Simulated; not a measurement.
# GeBP2: which structure is lowest, part 3 of 4

Which of 2 starting structures gives the lowest energy for GeBP2? Each is relaxed alike.

DFT PBE, scalar-relativistic, plane waves, PAW.

### 4 Relaxing cell and atoms (candidate A)

Contents of input.yaml:

```yaml
crystal:
  lattice:
    - [3.4495488795, 0.0, 0.0]
    - [-1.7247744398, 2.9873969613, 0.0]
    - [0.0, 0.0, 13.2286258686]
  atoms:
    - { symbol: Ge, position: [0.0, 0.0, 0.25] }
    - { symbol: Ge, position: [0.0, 0.0, 0.75] }
    - { symbol: B, position: [0.3333333333, 0.6666666667, 0.25] }
    - { symbol: B, position: [0.6666666667, 0.3333333333, 0.75] }
    - { symbol: P, position: [0.3333333333, 0.6666666667, 0.5460099239] }
    - { symbol: P, position: [0.6666666667, 0.3333333333, 0.0460099239] }
    - { symbol: P, position: [0.3333333333, 0.6666666667, 0.9539900761] }
    - { symbol: P, position: [0.6666666667, 0.3333333333, 0.4539900761] }
basis:
  ecutwfc: 420
kpoints:
  mp_grid: { grid: [12, 12, 4] }
hamiltonian:
  xc: pbe
scf:
  occupations: { method: gaussian, width: 0.1 }
output:
  forces: true
  stress: true
  eigenvalues: true
relax:
  adjacent_minimum: "off"
  f_tol: 0.01
  max_steps: 80
  cell: { stress_tol: 0.05 }
```

The run is started by

```console
> dft run input.yaml --threads 1 --pin off --max-ram 2560MiB --backend cpu --events-out ev --progress --plain --runs-dir out
```

The program printed:

```text
Warning: RAYON_NUM_THREADS=1 ignored (pool sized by the plan → 1); use --threads N
Engine: dft, aarch64-unknown-linux-gnu
Pseudopotentials: kind: paw
Pseudopotential: Ge, paw, valence charge 14, recommended cutoff 420 eV (normal), Ge.paw
Pseudopotential: B, paw, valence charge 3, recommended cutoff 420 eV (normal), B.paw
Pseudopotential: P, paw, valence charge 5, recommended cutoff 420 eV (normal), P.paw
Functional definition: PBE
  parameter kappa = 0.804
  parameter beta = 0.06672455060314922
  exchange = pbe_x(kappa = kappa, mu = beta*pi^2/3)
  correlation = pbe_c(beta = beta)
Crystal: 8 atoms, lattice volume = 136.323 Å³
Basis set: ecut = 420 eV, 2625 PW (Γ), exchange–correlation on 48×48×180 points (8 copies of the dense FFT grid, shifted against one another)
Bands: 35, of which v1, the nominal top of the filled ones, is band 27 counted from 1 (26 counted from 0)
Symmetry: 24 space group operations
Space group: P63/mmc (ITA 194), of the structure as read, at distance tolerance 5.1e-5 Å
k-points: 57 of 576
Non-local potential: Ge, projectors of the file, l = 0: 2, l = 1: 2, l = 2: 3, l = 3: 1
Non-local potential: B, projectors of the file, l = 0: 2, l = 1: 2, l = 2: 1
Non-local potential: P, projectors of the file, l = 0: 2, l = 1: 2, l = 2: 2
PAW form: soft (Blöchl's): semilocal exchange-correlation on the pseudo side does not see the compensation charge
PAW one-centre angular grid: Ge, 590 points (default); XC on 64 Gauss nodes
PAW one-centre angular grid: B, 110 points (default); XC on 64 Gauss nodes
PAW one-centre angular grid: P, 110 points (default); XC on 64 Gauss nodes
Initial density: superposition of atomic densities (neutral atoms: chi_scale 0, normalization atom), corrected by the library's trained network
Initial wavefunctions: pseudopotential atomic-orbital guess
Functional: x = pbe(κ = 0.804, μ = 0.2195149727645171), c = pbe(β = 0.06672455060314922)
SCF iter   1: F=—  HF=-11920.557615 eV  |F-HF|=—  |Δ(HF+E_count)|=         —  Δρ=5.26e-3  dr2=1.06e-1  ethr=1.77e-3  ⟨swp⟩=8.5  Hψ=10305  notcnv=0  defer=8
preconditioner: auto → Kerker (q_TF=auto, 2.338 Å⁻¹)  [metal: Δε(μ)=0.083 eV  Ē_g=8.338 eV  σ=0.100 eV  W_gap=0.43  n_scr=38 (ndim 8)  ℏωp=18.5 eV  f_vac=0.000  D(μ)=3.90/eV (n_scr^D=26)]
SCF iter   2: F=—  HF=-11920.541952 eV  |F-HF|=—  |Δ(HF+E_count)|=   1.57e-2  Δρ=3.19e-3  dr2=4.40e-2  ethr=1.96e-4  ⟨swp⟩=1.9  Hψ=2808  notcnv=0  defer=11
SCF iter   3: F=—  HF=-11920.534956 eV  |F-HF|=—  |Δ(HF+E_count)|=   7.00e-3  Δρ=1.47e-3  dr2=7.40e-3  ethr=8.15e-5  ⟨swp⟩=2.0  Hψ=3301  notcnv=0  defer=11
SCF iter   4: F=—  HF=-11920.532051 eV  |F-HF|=—  |Δ(HF+E_count)|=   2.90e-3  Δρ=6.30e-4  dr2=2.17e-3  ethr=1.37e-5  ⟨swp⟩=2.0  Hψ=3365  notcnv=0  defer=11
SCF iter   5: F=—  HF=-11920.531677 eV  |F-HF|=—  |Δ(HF+E_count)|=   3.75e-4  Δρ=3.37e-4  dr2=1.60e-4  ethr=4.02e-6  ⟨swp⟩=2.0  Hψ=3433  notcnv=0  defer=11
SCF iter   6: F=—  HF=-11920.531595 eV  |F-HF|=—  |Δ(HF+E_count)|=   8.20e-5  Δρ=6.89e-5  dr2=1.16e-5  ethr=2.96e-7  ⟨swp⟩=2.3  Hψ=3483  notcnv=0  defer=11
SCF iter   7: F=—  HF=-11920.531527 eV  |F-HF|=—  |Δ(HF+E_count)|=   6.78e-5  Δρ=1.83e-5  dr2=1.22e-6  ethr=2.15e-8  ⟨swp⟩=2.0  Hψ=3538  notcnv=0  defer=53
SCF iter   8: F=—  HF=-11920.531527 eV  |F-HF|=—  |Δ(HF+E_count)|=   4.49e-8  Δρ=5.32e-6  dr2=1.52e-7  ethr=2.26e-9  ⟨swp⟩=2.5  Hψ=2860  notcnv=0  defer=53
SCF iter   9: F=-11920.531527 eV  HF=-11920.531527 eV  |F-HF|=1.33e-8  |Δ(HF+E_count)|=   2.49e-8  Δρ=1.93e-6  dr2=1.33e-8  ethr=1.85e-10  ⟨swp⟩=11.6  Hψ=9193  notcnv=0
SCF 1 converged in 9 iterations: F = -11920.531527 eV  dr2 = 1.33e-8
relax step   1: F+E_penalty+E_count = -11920.53152682 eV  Δ(F+E_penalty+E_count) = +0.000e0 eV  max|allowed force component| = 3.300e-2 eV/Å  Δτ_max = 0.0000 Å  P = +0.305 GPa  Ω = 136.323 Å³  (9 SCF iters, dr2 threshold 1.00e-7 eV, accepted)
Crystal: 8 atoms, lattice volume = 136.992 Å³
Initial density: handed on by an earlier stage of this run
Initial wavefunctions: those handed on with the density
iter 1 solved again at ethr=1.52e-6 eV; its pass at ethr=3.10e-3 eV (dr2=8.20e-4 eV) is discarded
SCF iter   1: F=—  HF=-11920.532385 eV  |F-HF|=—  |Δ(HF+E_count)|=         —  Δρ=5.30e-4  dr2=7.88e-4  ethr=1.52e-6  ⟨swp⟩=2.6  Hψ=9078  notcnv=0
preconditioner: auto → Kerker (q_TF=auto, 2.336 Å⁻¹)  [metal: Δε(μ)=0.051 eV  Ē_g=8.299 eV  σ=0.100 eV  W_gap=0.28  n_scr=38 (ndim 8)  ℏωp=18.5 eV  f_vac=0.000  D(μ)=3.59/eV (n_scr^D=26)]
SCF iter   2: F=—  HF=-11920.532223 eV  |F-HF|=—  |Δ(HF+E_count)|=   1.62e-4  Δρ=2.64e-4  dr2=2.00e-4  ethr=1.46e-6  ⟨swp⟩=1.7  Hψ=2112  notcnv=0
SCF iter   3: F=—  HF=-11920.532110 eV  |F-HF|=—  |Δ(HF+E_count)|=   1.13e-4  Δρ=5.44e-5  dr2=5.32e-6  ethr=3.70e-7  ⟨swp⟩=2.0  Hψ=2795  notcnv=0
SCF iter   4: F=—  HF=-11920.532110 eV  |F-HF|=—  |Δ(HF+E_count)|=   4.18e-7  Δρ=2.66e-5  dr2=1.64e-6  ethr=1.02e-9  ⟨swp⟩=9.3  Hψ=10460  notcnv=0
SCF iter   5: F=-11920.532109 eV  HF=-11920.532109 eV  |F-HF|=2.27e-7  |Δ(HF+E_count)|=   7.57e-7  Δρ=1.03e-5  dr2=3.67e-7  ethr=1.02e-9  ⟨swp⟩=5.5  Hψ=7397  notcnv=0
SCF 2 converged in 5 iterations: F = -11920.532109 eV  dr2 = 3.67e-7
relax step   2: F+E_penalty+E_count = -11920.53210868 eV  Δ(F+E_penalty+E_count) = -5.819e-4 eV  max|allowed force component| = 1.919e-2 eV/Å  Δτ_max = 0.0043 Å  P = +0.052 GPa  Ω = 136.992 Å³  energy of the carried Pulay correction = -2.233e-4 eV  (5 SCF iters, dr2 threshold 5.53e-7 eV, accepted)
Crystal: 8 atoms, lattice volume = 137.008 Å³
iter 1 solved again at ethr=2.25e-8 eV; its pass at ethr=3.10e-3 eV (dr2=1.22e-5 eV) is discarded
SCF iter   1: F=—  HF=-11920.532201 eV  |F-HF|=—  |Δ(HF+E_count)|=         —  Δρ=4.75e-5  dr2=1.19e-5  ethr=2.25e-8  ⟨swp⟩=2.5  Hψ=8762  notcnv=0
preconditioner: auto → Kerker (q_TF=auto, 2.336 Å⁻¹)  [metal: Δε(μ)=0.052 eV  Ē_g=8.300 eV  σ=0.100 eV  W_gap=0.28  n_scr=38 (ndim 8)  ℏωp=18.5 eV  f_vac=0.000  D(μ)=3.63/eV (n_scr^D=26)]
SCF iter   2: F=—  HF=-11920.532134 eV  |F-HF|=—  |Δ(HF+E_count)|=   6.68e-5  Δρ=2.95e-5  dr2=5.62e-6  ethr=2.20e-8  ⟨swp⟩=1.0  Hψ=1995  notcnv=0
SCF iter   3: F=—  HF=-11920.532133 eV  |F-HF|=—  |Δ(HF+E_count)|=   1.29e-6  Δρ=7.65e-6  dr2=3.30e-7  ethr=1.04e-8  ⟨swp⟩=2.1  Hψ=2489  notcnv=0
SCF iter   4: F=—  HF=-11920.532133 eV  |F-HF|=—  |Δ(HF+E_count)|=   6.27e-8  Δρ=4.50e-6  dr2=4.12e-8  ethr=6.11e-10  ⟨swp⟩=2.1  Hψ=3497  notcnv=0
SCF iter   5: F=-11920.532133 eV  HF=-11920.532133 eV  |F-HF|=1.09e-9  |Δ(HF+E_count)|=   1.60e-8  Δρ=1.86e-6  dr2=6.02e-9  ethr=4.26e-11  ⟨swp⟩=6.0  Hψ=7964  notcnv=0
SCF 3 converged in 5 iterations: F = -11920.532133 eV  dr2 = 6.02e-9
relax step   3: F+E_penalty+E_count = -11920.53213310 eV  Δ(F+E_penalty+E_count) = -2.442e-5 eV  max|allowed force component| = 6.313e-3 eV/Å  Δτ_max = 0.0005 Å  P = +0.027 GPa  Ω = 137.008 Å³  energy of the carried Pulay correction = -2.287e-4 eV  (5 SCF iters, dr2 threshold 2.30e-8 eV, accepted)
Initial wavefunctions: pseudopotential atomic-orbital guess (no wavefunctions were taken with the density)
iter 1 solved again at ethr=7.90e-7 eV; its pass at ethr=3.10e-3 eV (dr2=4.26e-4 eV) is discarded
SCF iter   1: F=—  HF=-11920.532084 eV  |F-HF|=—  |Δ(HF+E_count)|=         —  Δρ=1.56e-4  dr2=7.00e-7  ethr=7.90e-7  ⟨swp⟩=3.7  Hψ=15169  notcnv=0
eigensolver tolerance schedule: the retry pair's looser diagonalisation over-reported the residual by 608.43 of it (diagonalisation noise at 0.18 of the residual, at the tolerance the schedule requests for it); recorded, not acted on — ethr = c·dr2/N_el stays at c = 1.0e-1
preconditioner: auto → Kerker (q_TF=auto, 2.336 Å⁻¹)  [metal: Δε(μ)=0.052 eV  Ē_g=8.300 eV  σ=0.100 eV  W_gap=0.28  n_scr=38 (ndim 8)  ℏωp=18.5 eV  f_vac=0.000  D(μ)=3.64/eV (n_scr^D=26)]
SCF iter   2: F=—  HF=-11920.532270 eV  |F-HF|=—  |Δ(HF+E_count)|=   1.86e-4  Δρ=7.90e-5  dr2=1.83e-7  ethr=1.30e-9  ⟨swp⟩=3.1  Hψ=4147  notcnv=0
SCF iter   3: F=—  HF=-11920.532362 eV  |F-HF|=—  |Δ(HF+E_count)|=   9.23e-5  Δρ=2.62e-6  dr2=4.09e-9  ethr=3.39e-10  ⟨swp⟩=2.2  Hψ=3542  notcnv=0
SCF iter   4: F=—  HF=-11920.532362 eV  |F-HF|=—  |Δ(HF+E_count)|=   3.46e-8  Δρ=4.92e-7  dr2=7.58e-10  ethr=7.58e-12  ⟨swp⟩=2.0  Hψ=3572  notcnv=0
SCF iter   5: F=—  HF=-11920.532362 eV  |F-HF|=—  |Δ(HF+E_count)|=  5.46e-12  Δρ=2.45e-7  dr2=2.67e-10  ethr=1.40e-12  ⟨swp⟩=2.0  Hψ=3127  notcnv=0
SCF iter   6: F=-11920.532362 eV  HF=-11920.532362 eV  |F-HF|=1.82e-11  |Δ(HF+E_count)|=  2.36e-11  Δρ=8.19e-8  dr2=2.25e-11  ethr=1.00e-12  ⟨swp⟩=6.3  Hψ=9421  notcnv=0
SCF 4 converged in 6 iterations: F = -11920.532362 eV  dr2 = 2.25e-11
relax step   4: F+E_penalty+E_count = -11920.53236223 eV  Δ(F+E_penalty+E_count) = -2.291e-4 eV  max|allowed force component| = 6.304e-3 eV/Å  Δτ_max = 0.0000 Å  P = +0.029 GPa  Ω = 137.008 Å³  stress off target by 3.83e-2 GPa  SCF on the basis re-selected at this cell (its energy is not comparable with the rows above)  (6 SCF iters)
basis re-selected at this cell: Δ(F+E_penalty+E_count) = -2.291e-4 eV, ΔP = +0.002 GPa vs the last step (what re-selecting the basis moved, of the pressure what is left beyond the Pulay correction that the steps carried, after the strain that the cell walked since its last selection, with what the two solves' SCF thresholds leave and, on support functions, any second-order correction that the steps lacked; it is no measure of the basis error at this ecutwfc). This SCF's stress stands 3.83e-2 GPa from its target on what of the cell is left free (relax.cell.stress_tol is 5.00e-2 GPa) and its largest allowed force component is 6.30e-3 eV/Å (relax.f_tol is 1.00e-2 eV/Å): within both
SCF converged after 6 iterations
Free energy (F): -11920.532362 eV
Harris-Foulkes:  -11920.532362 eV  (|F-HF|=1.82e-11)
Internal energy: -11920.514167 eV  (E = F + TS)
E sigma→0 (E₀):  -11920.523265 eV
Entropy (-TS):   -0.018195 eV (-2.274 meV/atom)
Fermi energy:    7.625090 eV
--- Per-component energies (eV) ---
  E_band       = -256.531865
  E_kinetic    = 587.266049
  E_local      = -5960.298131  (includes V_loc(G=0)·N_el)
  E_nonlocal   = 998.466951
  E_hartree    = 2610.312077
  E_xc         = -455.555994
  E_vxc        = -441.047367  (∫ρ·V_xc dr)
  E_paw        = -6474.166709  (= ΣΔE_a)
  E_vpaw       = -661.544394  (= ΣTr[D̂ρ^β])
  E_aug_tail   = 0.000719  (compensation charges beyond the density's cutoff)
  E_ewald      = -3226.539130
  E_smearing   = -0.018195  (= −TS)
  E_closure    = -0.000000  (closes the sum)
  Σ components = -11920.532362   (vs F -11920.532362, Δ=0.00e0)
--- Forces (eV/Å), atoms counted from 1 ---
  atom   1  Ge    -0.00000000    -0.00000000     0.00000000
  atom   2  Ge     0.00000000     0.00000000     0.00000000
  atom   3  B     -0.00000000     0.00000000     0.00000000
  atom   4  B      0.00000000    -0.00000000     0.00000000
  atom   5  P     -0.00000000    -0.00000000     0.00630393
  atom   6  P      0.00000000     0.00000000     0.00630393
  atom   7  P     -0.00000000    -0.00000000    -0.00630393
  atom   8  P      0.00000000     0.00000000    -0.00630393
  max |Σ_I F_I| component: 4.97e-17 eV/Å
--- Stress (GPa, compression-positive) ---
        0.038342       0.000000       0.000000
        0.000000       0.038342       0.000000
        0.000000       0.000000       0.009698
  P = ⅓ Tr σ = 0.0288 GPa (0.288 kbar)
--- Band table (eV; the first three rows and the last of 57) ---
  k-point 0: bands = ["-16.1726", "-16.1725", "-16.0660", "-16.0660", "-16.0660", "-16.0660", "-15.9761", "-15.9761", "-15.9761", "-15.9761", "-7.0933", "-7.0337", "-4.0135", "-3.6212", "-0.4380", "0.8316", "3.5112", "5.7444", "5.7444", "5.7543", "5.7543", "6.3220", "6.9724", "7.9787", "7.9787", "7.9986", "7.9986", "8.8496", "9.3008", "9.6196", "9.6196", "9.6644", "9.6644", "9.6807", "12.8359"]
  k-point 1: bands = ["-16.1725", "-16.1725", "-16.0660", "-16.0660", "-16.0660", "-16.0660", "-15.9761", "-15.9761", "-15.9761", "-15.9761", "-7.0849", "-7.0428", "-3.9625", "-3.6867", "-0.2823", "0.5900", "3.8552", "5.5868", "5.7458", "5.7458", "5.7528", "5.7528", "7.6429", "7.9816", "7.9816", "7.9956", "7.9956", "8.7545", "9.3187", "9.5703", "9.6262", "9.6262", "9.6578", "9.6578", "12.8432"]
  k-point 2: bands = ["-16.1725", "-16.1725", "-16.0660", "-16.0660", "-16.0660", "-16.0660", "-15.9761", "-15.9761", "-15.9761", "-15.9761", "-7.0642", "-7.0642", "-3.8317", "-3.8317", "0.1175", "0.1175", "4.6425", "4.6425", "5.7493", "5.7493", "5.7493", "5.7493", "7.9886", "7.9886", "7.9886", "7.9886", "8.3644", "8.3644", "9.3966", "9.3966", "9.6420", "9.6420", "9.6420", "9.6420", "12.8526"]
  k-point 56: bands = ["-16.1504", "-16.1504", "-16.0780", "-16.0780", "-16.0746", "-16.0746", "-15.9576", "-15.9576", "-15.9420", "-15.9420", "-3.1808", "-3.1808", "-3.1677", "-3.1677", "-0.3255", "-0.3255", "1.1070", "1.1070", "1.5518", "1.5518", "2.7941", "2.7941", "4.5386", "4.5386", "5.2511", "5.2511", "7.4479", "7.4479", "8.6305", "8.6305", "10.9147", "10.9147", "11.4743", "11.4743", "12.6527"]
--- Relaxed structure (3 steps of the walk, 3 accepted, 1 SCFs on fresh bases) ---
  F+E_penalty+E_count = -11920.53236223 eV   max|allowed force component| = 6.304e-3 eV/Å   (the final SCF, on the basis selected at the relaxed cell)
  cell:  # Å, volume = 137.0083 Å³
    - [3.4547638037112653, 2.8911104307067542e-11, 0.0]
    - [-1.7273819018806706, 2.9919132180744565, 0.0]
    - [0.0, 0.0, 13.254995366360163]
  atoms:
    - { symbol: Ge, position: [8.203520995113369e-32, 4.1539202084734725e-32, 0.25] }
    - { symbol: Ge, position: [-7.566682533170032e-32, -3.565107928529574e-32, 0.75] }
    - { symbol: B, position: [0.3333333333333333, 0.6666666666666666, 0.25] }
    - { symbol: B, position: [0.6666666666666666, 0.3333333333333333, 0.75] }
    - { symbol: P, position: [0.3333333333333333, 0.6666666666666666, 0.5457252304728912] }
    - { symbol: P, position: [0.6666666666666666, 0.3333333333333333, 0.04572523047289123] }
    - { symbol: P, position: [0.3333333333333333, 0.6666666666666666, 0.9542747695271088] }
    - { symbol: P, position: [0.6666666666666666, 0.3333333333333333, 0.4542747695271087] }
```

Wall time 69 s (1 thread of Arm Neoverse V1, shared host); peak memory 0.52 GiB.

Step by step:

```
step  E - E(step 1) (eV/cell)  largest force component (eV/Å)  pressure (GPa)  volume (Å³)
   1                   0.0000                          0.0330            0.30       136.32
   2                  -0.0006                          0.0192            0.05       136.99
   3                  -0.0006                          0.0063            0.03       137.01
   4                  -0.0008                          0.0063            0.03       137.01
```

Step 1 is the start. Step 4 repeats the geometry before it on a plane-wave basis chosen anew for that cell, so its energy need not be comparable with the rows above.

|  | before | after | change |
| --- | --- | --- | --- |
| a (Å) | 3.450 | 3.455 | +0.2 % |
| b (Å) | 3.450 | 3.455 | +0.2 % |
| c (Å) | 13.229 | 13.255 | +0.2 % |
| volume (Å³/atom) | 17.04 | 17.13 | +0.5 % |
| shortest distance (Å) | 1.992 | 1.995 | +0.2 % |
| space group (0.01 Å) | P6_3/mmc | P6_3/mmc | same |

Forces and stress were held to the start's 24 operations: a distortion of lower symmetry was not tested.

### 5 Changed: dispersion d4, preconditioner resta

Contents of input.yaml:

```yaml
crystal:
  lattice:
    - [3.4547638037, 0.0, 0.0]
    - [-1.7273819019, 2.9919132181, 0.0]
    - [0.0, 0.0, 13.2549953664]
  atoms:
    - { symbol: Ge, position: [0.0, 0.0, 0.25] }
    - { symbol: Ge, position: [0.0, 0.0, 0.75] }
    - { symbol: B, position: [0.3333333333, 0.6666666667, 0.25] }
    - { symbol: B, position: [0.6666666667, 0.3333333333, 0.75] }
    - { symbol: P, position: [0.3333333333, 0.6666666667, 0.5457252305] }
    - { symbol: P, position: [0.6666666667, 0.3333333333, 0.0457252305] }
    - { symbol: P, position: [0.3333333333, 0.6666666667, 0.9542747695] }
    - { symbol: P, position: [0.6666666667, 0.3333333333, 0.4542747695] }
basis:
  ecutwfc: 420
kpoints:
  mp_grid: { grid: [12, 12, 4] }
hamiltonian:
  xc: pbe
  dispersion: d4
scf:
  occupations: { method: gaussian, width: 0.1 }
  mixing: { preconditioner: resta }
output:
  forces: true
  eigenvalues: true
  stress: true
```

The run is started by

```console
> dft run input.yaml --threads 1 --pin off --max-ram 2560MiB --backend cpu --events-out ev --progress --plain --runs-dir out
```

The program printed (excerpt; [...] marks lines left out):

```text
Warning: RAYON_NUM_THREADS=1 ignored (pool sized by the plan → 1); use --threads N
[...]
[... 5 set-up lines as earlier in the session ...]
[...]
Crystal: 8 atoms, lattice volume = 137.008 Å³
Basis set: ecut = 420 eV, 2625 PW (Γ), exchange–correlation on 48×48×180 points (8 copies of the dense FFT grid, shifted against one another)
[...]
WARN: dispersion: an atom stands within reach of a switch of its C6 between two reference coordination numbers of its element: through that C6 alone, e_disp changes by 0.025 eV or more while the distances to its neighbours run over a stretch of 0.05 Å that contains this geometry (sites [...]
  atom   2  Ge    -0.00000000     0.00000000     0.00000000
  atom   3  B     -0.00000000    -0.00000000     0.00000000
  atom   4  B      0.00000000     0.00000000     0.00000000
  atom   5  P     -0.00000000     0.00000000    -0.19464245
  atom   6  P     -0.00000000     0.00000000    -0.19464245
  atom   7  P      0.00000000     0.00000000     0.19464245
  atom   8  P     -0.00000000    -0.00000000     0.19464245
[...]
--- Stress (GPa, compression-positive) ---
       -1.089808       0.000000       0.000000
        0.000000      -1.089808       0.000000
        0.000000       0.000000      -0.760410
  P = ⅓ Tr σ = -0.9800 GPa (-9.800 kbar)
--- Band table (eV; the first three rows and the last of 57) ---
[...]
```

Wall time 17 s (1 thread of Arm Neoverse V1, shared host); peak memory 0.49 GiB.

```csv
run,ending,energy change,pressure (GPa),gap (eV),force (eV/Å),cycles,time
step 4,converged,0,0.0,0.00,0.01,-,69 s
variant,converged,-346.5 meV/atom (offset of the dispersion model),-1.0,0.00,0.19,7,17 s
```

Changing the dispersion term and mixing moves the energy by -346.5 meV/atom, and the pressure goes from 0.0 to -1.0 GPa and the largest force goes from 0.01 to 0.19 eV/Å. The dispersion term adds attraction between atoms and pulls the pressure down.

### 6 Candidate B: MAX phase (211) type (P6_3/mmc, No. 194)

It takes space group P6_3/mmc (No. 194, hexagonal). The conventional cell has a = 3.051 Å, b = 3.051 Å, c = 13.653 Å, α = 90.00°, β = 90.00°, γ = 120.00°. Around Ge (site symmetry -6m2) lie 6 P at 2.85 Å and 6 Ge at 3.05 Å. Around B (site symmetry -3m) lie 6 P at 2.12 Å. Around P (site symmetry 3m) lie 3 B at 2.12 Å and 3 Ge at 2.85 Å.

```
Ge B P
1.0
     3.05060    0.00000    0.00000
    -1.52530    2.64189    0.00000
     0.00000    0.00000   13.65302
Ge B P
2 2 4
Direct
  0.33333 0.66667 0.75000
  0.66667 0.33333 0.25000
  0.00000 0.00000 0.50000
  0.00000 0.00000 0.00000
  0.33333 0.66667 0.41400
  0.66667 0.33333 0.91400
  0.66667 0.33333 0.58600
  0.33333 0.66667 0.08600
```

### 7 Probe: one point at the start (candidate B)

Contents of input.yaml:

```yaml
crystal:
  lattice:
    - [3.0505973723, 0.0, 0.0]
    - [-1.5252986862, 2.6418948211, 0.0]
    - [0.0, 0.0, 13.6530232048]
  atoms:
    - { symbol: Ge, position: [0.3333333333, 0.6666666667, 0.75] }
    - { symbol: Ge, position: [0.6666666667, 0.3333333333, 0.25] }
    - { symbol: B, position: [0.0, 0.0, 0.5] }
    - { symbol: B, position: [0.0, 0.0, 0.0] }
    - { symbol: P, position: [0.3333333333, 0.6666666667, 0.414] }
    - { symbol: P, position: [0.6666666667, 0.3333333333, 0.914] }
    - { symbol: P, position: [0.6666666667, 0.3333333333, 0.586] }
    - { symbol: P, position: [0.3333333333, 0.6666666667, 0.086] }
basis:
  ecutwfc: 420
kpoints:
  mp_grid: { grid: [6, 6, 2] }
hamiltonian:
  xc: pbe
scf:
  occupations: { method: gaussian, width: 0.1 }
  lower_state_search: "off"
output:
  forces: true
  stress: true
  eigenvalues: true
```

The run is started by

```console
> dft run input.yaml --threads 1 --pin off --max-ram 2560MiB --backend cpu --events-out ev --progress --plain --runs-dir out
```

The program printed (excerpt; [...] marks lines left out):

```text
[...]
SCF converged after 8 iterations
Free energy (F): -11920.911009 eV
[...]
E sigma→0 (E₀):  -11920.901033 eV
Entropy (-TS):   -0.019952 eV (-2.494 meV/atom)
Fermi energy:    10.888908 eV
[...]
--- Forces (eV/Å), atoms counted from 1 ---
  atom   1  Ge    -0.00000000    -0.00000000     0.00000000
  atom   2  Ge     0.00000000     0.00000000     0.00000000
  atom   3  B      0.00000000    -0.00000000     0.00000000
[...]
  atom   5  P     -0.00000000     0.00000000     0.09458226
  atom   6  P     -0.00000000    -0.00000000     0.09458226
  atom   7  P     -0.00000000    -0.00000000    -0.09458226
  atom   8  P     -0.00000000     0.00000000    -0.09458226
[...]
--- Stress (GPa, compression-positive) ---
        3.705222       0.000000       0.000000
        0.000000       3.705222       0.000000
        0.000000       0.000000      -3.362295
  P = ⅓ Tr σ = 1.3494 GPa (13.494 kbar)
--- Band table (eV; the first three rows and the last of 14) ---
[...]
```

Wall time 4.1 s (1 thread of Arm Neoverse V1, shared host); peak memory 0.37 GiB.

From the probe: pressure 1.3 GPa, largest force 0.09 eV/Å, gap on this mesh none (metal). The gap decides the next run's mesh: 12×12×4 points.

[end of part 3 of 4]
